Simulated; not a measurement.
# InP: the cost of one run

Method: DFT PBE+D3(BJ), scalar-relativistic, plane waves, PAW.

30 further runs of the same task are left out: 30 set aside as unsound or not needed.

### 1 The starting structure

It takes space group P3m1 (No. 156, trigonal). The conventional cell has a = 3.940 Å, b = 3.940 Å, c = 28.000 Å, α = 90.00°, β = 90.00°, γ = 120.00°. Around In (site symmetry 3m) lie 3 P at 2.38 Å. Around P (site symmetry 3m) lie 3 In at 2.38 Å.

Coordinates:

```xyz
2
Lattice="3.9400 0.0000 0.0000 -1.9700 3.4121 0.0000 0.0000 0.0000 28.0000" Properties=species:S:1:pos:R:3 pbc="T T T"
In    0.0000    2.2748   14.3570
P     1.9700    1.1374   13.6430
```

This is the geometry of the first run shown, built on a cell relaxed beforehand with the same method.

### 2 Plan of the line

Atoms count from 1 in the order of the input.

The lattice constant and the buckling of a sheet are varied, nothing relaxed.

The axes are (1) lattice constant a of the sheet (both vectors scaled alike): 8 values from 3.940 to 4.413 Å; (2) buckling: height of In1 above P2: 8 values from 0.000 to 1.000 Å.

Nothing else is relaxed. Points are written as (first, second).

### 3 Grid point (3.940 Å, 0.714 Å)

Along c the cell is not periodic, so the sheet has no images above or below.

input.yaml

```yaml
crystal:
  lattice:
    - [3.94, 0.0, 0.0]
    - [-1.97, 3.4121400909, 0.0]
    - [0.0, 0.0, 28.0]
  atoms:
    - { symbol: In, position: [0.3333333333, 0.6666666667, 0.51275] }
    - { symbol: P, position: [0.6666666667, 0.3333333333, 0.48725] }
  periodic: [true, true, false]
basis:
  ecutwfc: 420
kpoints:
  mp_grid: { grid: [9, 9, 1] }
hamiltonian:
  xc: pbe
  pseudopotentials: { kind: paw, paw: { folder: soft_1 } }
  dispersion: d3bj
scf:
  occupations: { method: gaussian, width: 0.02 }
output:
  forces: true
  stress: true
  eigenvalues: true
```

On the command line:

```
$ dft run input.yaml --threads 1 --pin off --max-ram 3072MiB --backend cpu --events-out ev --progress --plain --runs-dir out
```

**Question.** How long does this run take on 1 thread of AMD EPYC 7R43 (Zen 3), shared host, and how much memory does it need?

About 5.5 s, with a peak of 0.47 GiB.
